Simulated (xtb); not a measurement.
**GFN1-xTB run of C2H10AlBS (SMILES [BH3-][S+](C)[CH2][AlH2])**

What is the energy change on altering one bond length of C2H10AlBS at GFN1-xTB? 

Program for the calculation: xtb 6.7.1.

16 further runs of the same task are left out: 16 set aside as unsound or not needed.

## (1) The system as given

C2H10AlBS: 15 atoms, total charge 0, spin state singlet. As SMILES, `[BH3-][S+](C)[CH2][AlH2]`. The shape comes from GFN2-xTB, which is rough for such elements, and wasn't checked as a minimum. This is one conformer, not always the lowest.

Bond lengths: B1–S2 1.932 Å, S2–C3 1.828 Å, S2–C4 1.831 Å, C4–Al5 2.048 Å, B1–H6 1.193 Å, B1–H7 1.177 Å, B1–H8 1.247 Å, C3–H9 1.085 Å, C3–H10 1.085 Å, C3–H11 1.086 Å, C4–H12 1.098 Å, C4–H13 1.095 Å, Al5–H14 1.551 Å, Al5–H15 1.547 Å. Some angles: B1–S2–C3 101.5°, B1–S2–C4 96.6°, C3–S2–C4 101.8°, S2–C4–Al5 102.1°, S2–B1–H6 106.6°, S2–B1–H7 109.7°, S2–B1–H8 102.7°, S2–C3–H9 107.3°, S2–C3–H10 109.7°, S2–C3–H11 108.9°.

## (2) Energy and gradient at GFN1-xTB

Contents of geom.xyz:

```xyz
15

B     -1.142760    -0.889100    -0.435030
S      0.774150    -0.663980    -0.529120
C      1.303800    -1.387000     1.063670
C      0.793610     1.128410    -0.153240
Al    -1.021790     1.740200    -0.877970
H     -1.486160    -0.451910     0.620880
H     -1.421820    -2.011630    -0.654410
H     -1.554170    -0.118390    -1.325490
H      1.260460    -2.466200     0.958180
H      0.632950    -1.063270     1.852740
H      2.324110    -1.076980     1.268110
H      0.851590     1.211350     0.939900
H      1.743720     1.510350    -0.542100
H     -1.043380     2.229350    -2.349910
H     -2.014310     2.308780     0.163790
```

On the command line:

```bash
$ xtb --gfn 1 --grad -- geom.xyz > geom.out 2> xtb.err
```

What it wrote:

```text
* xtb version 6.7.1
[...]
          :  # basis functions                  52          :
[...]
          :  # electrons                        30          :
[...]
          :  Hamiltonian                  GFN1-xTB          :
[...]
          :  net charge                          0          :
          :  unpaired electrons                  0          :
[...]
   *** convergence criteria satisfied after 11 iterations ***
[...]
         ::                     SUMMARY                     ::
         :::::::::::::::::::::::::::::::::::::::::::::::::::::
         :: total energy             -15.962088622774 Eh    ::
         :: gradient norm              0.020104471234 Eh/a0 ::
         :: HOMO-LUMO gap              5.056916169969 eV    ::
         ::.................................................::
         :: SCC energy               -16.104727218201 Eh    ::
         :: -> electrostatic           0.009486601016 Eh    ::
         :: repulsion energy           0.148808876978 Eh    ::
         :: dispersion energy         -0.006170281551 Eh    ::
         :: halogen bond corr.         0.000000000000 Eh    ::
         :: add. restraining           0.000000000000 Eh    ::
         :: total charge               0.000000000000 e     ::
         :::::::::::::::::::::::::::::::::::::::::::::::::::::
[...]
        15        2.0000           -0.4129513             -11.2370 (HOMO)
        16                         -0.2271131              -6.1801 (LUMO)
[...]
     #   Z sym  total        # sym  WBO       # sym  WBO       # sym  WBO
 ---------------------------------------------------------------------------
     1   5 B    3.586 --     7 H    0.945     6 H    0.885     2 S    0.740
                             8 H    0.721     5 Al   0.241
     2  16 S    2.701 --     3 C    0.944     4 C    0.934     1 B    0.740
     3   6 C    3.973 --    11 H    0.989    10 H    0.986     9 H    0.985
                             2 S    0.944
     4   6 C    3.752 --    13 H    0.961    12 H    0.951     2 S    0.934
                             5 Al   0.748
     5  13 Al   3.177 --    15 H    0.863    14 H    0.853     4 C    0.748
                             8 H    0.251     1 B    0.241
     6   1 H    0.989 --     1 B    0.885
     7   1 H    0.991 --     1 B    0.945
     8   1 H    1.004 --     1 B    0.721     5 Al   0.251
     9   1 H    1.005 --     3 C    0.985
[...]
          | TOTAL ENERGY              -15.962088622774 Eh   |
          | GRADIENT NORM               0.020104471234 Eh/α |
          | HOMO-LUMO GAP               5.056916169969 eV   |
           -------------------------------------------------
[...]
```

Standard error:

```text
normal termination of xtb
```

Run time: 0.046 s. Hardware: 1 thread of Intel Xeon Platinum 8375C at 2.90GHz (Ice Lake), shared host.

## (3) The distorted shape at the same level

Contents of .CHRG:

```
0
```

Contents of .UHF:

```
0
```

Contents of in.coord:

```
$coord angs
    -1.3016460    -0.6722070    -0.9128390  B
     0.6152640    -0.4470870    -1.0069290  S
     1.3038000    -1.3870000     1.0636700  C
     0.6347240     1.3453030    -0.6310490  C
    -1.1806760     1.9570930    -1.3557790  Al
    -1.6450460    -0.2350170     0.1430710  H
    -1.5807060    -1.7947370    -1.1322190  H
    -1.7130560     0.0985030    -1.8032990  H
     1.2604600    -2.4662000     0.9581800  H
     0.6329500    -1.0632700     1.8527400  H
     2.3241100    -1.0769800     1.2681100  H
     0.6927040     1.4282430     0.4620910  H
     1.5848340     1.7272430    -1.0199090  H
    -1.2022660     2.4462430    -2.8277190  H
    -2.1731960     2.5256730    -0.3140190  H
$end
```

On the command line:

```bash
$ xtb in.coord --grad --json --gfn 1 > xtb.out
```

What it wrote:

```text
* xtb version 6.7.1
[...]
          :  # basis functions                  52          :
[...]
          :  # electrons                        30          :
[...]
          :  Hamiltonian                  GFN1-xTB          :
[...]
          :  net charge                          0          :
          :  unpaired electrons                  0          :
[...]
   *** convergence criteria satisfied after 11 iterations ***
[...]
         ::                     SUMMARY                     ::
         :::::::::::::::::::::::::::::::::::::::::::::::::::::
         :: total energy             -15.905171733413 Eh    ::
         :: gradient norm              0.079686862659 Eh/a0 ::
         :: HOMO-LUMO gap              2.145069482843 eV    ::
         ::.................................................::
         :: SCC energy               -16.041360702492 Eh    ::
         :: -> electrostatic           0.007107961971 Eh    ::
         :: repulsion energy           0.142180606621 Eh    ::
         :: dispersion energy         -0.005991637542 Eh    ::
         :: halogen bond corr.         0.000000000000 Eh    ::
         :: add. restraining           0.000000000000 Eh    ::
         :: total charge               0.000000000000 e     ::
         :::::::::::::::::::::::::::::::::::::::::::::::::::::
[...]
        15        2.0000           -0.4149934             -11.2925 (HOMO)
        16                         -0.3361635              -9.1475 (LUMO)
[...]
     #   Z sym  total        # sym  WBO       # sym  WBO       # sym  WBO
 ---------------------------------------------------------------------------
     1   5 B    3.587 --     7 H    0.944     6 H    0.874     2 S    0.776
                             8 H    0.699     5 Al   0.241
     2  16 S    2.685 --     4 C    0.992     3 C    0.787     1 B    0.776
     3   6 C    3.950 --    11 H    0.996     9 H    0.996    10 H    0.992
                             2 S    0.787
     4   6 C    3.794 --     2 S    0.992    13 H    0.961    12 H    0.940
                             5 Al   0.719
     5  13 Al   3.185 --    15 H    0.861    14 H    0.850     4 C    0.719
                             8 H    0.248     1 B    0.241
     6   1 H    0.993 --     1 B    0.874
     7   1 H    0.992 --     1 B    0.944
     8   1 H    1.006 --     1 B    0.699     5 Al   0.248
     9   1 H    1.006 --     3 C    0.996
[...]
          | TOTAL ENERGY              -15.905171733413 Eh   |
          | GRADIENT NORM               0.079686862659 Eh/α |
          | HOMO-LUMO GAP               2.145069482843 eV   |
           -------------------------------------------------
[...]
```

Standard error:

```text
normal termination of xtb
```

Wall time 0.046 s (1 thread of Intel Xeon Platinum 8375C at 2.90GHz (Ice Lake), shared host).

## (4) Outcome

Level: GFN1-xTB.

```
                                                         quantity          value
                                        first shape: total energy   -15.96209 Eh
                                       first shape: dipole moment         4.63 D
                                         first shape: HOMO energy      -11.24 eV
                                         first shape: LUMO energy       -6.18 eV
                                       first shape: HOMO–LUMO gap        5.06 eV
                                   first shape: dispersion energy  -16.20 kJ/mol
                            first shape: largest force on an atom     0.515 eV/Å
                                    distorted shape: total energy   -15.90517 Eh
                                   distorted shape: dipole moment         3.78 D
                                     distorted shape: HOMO energy      -11.29 eV
                                     distorted shape: LUMO energy       -9.15 eV
                                   distorted shape: HOMO–LUMO gap        2.14 eV
                               distorted shape: dispersion energy  -15.73 kJ/mol
                        distorted shape: largest force on an atom     3.188 eV/Å
energy change with the S2–C3 bond stretched from 1.828 to 2.376 Å       1.549 eV
```

**Reading.** With the S2–C3 bond stretched from 1.828 to 2.376 Å the energy rises by 1.55 eV (149 kJ/mol). The first shape isn't relaxed at this level, so the change isn't measured from a minimum. The largest force (first shape) is 0.52 eV/Å: the shape isn't a stationary point for this species at this level.
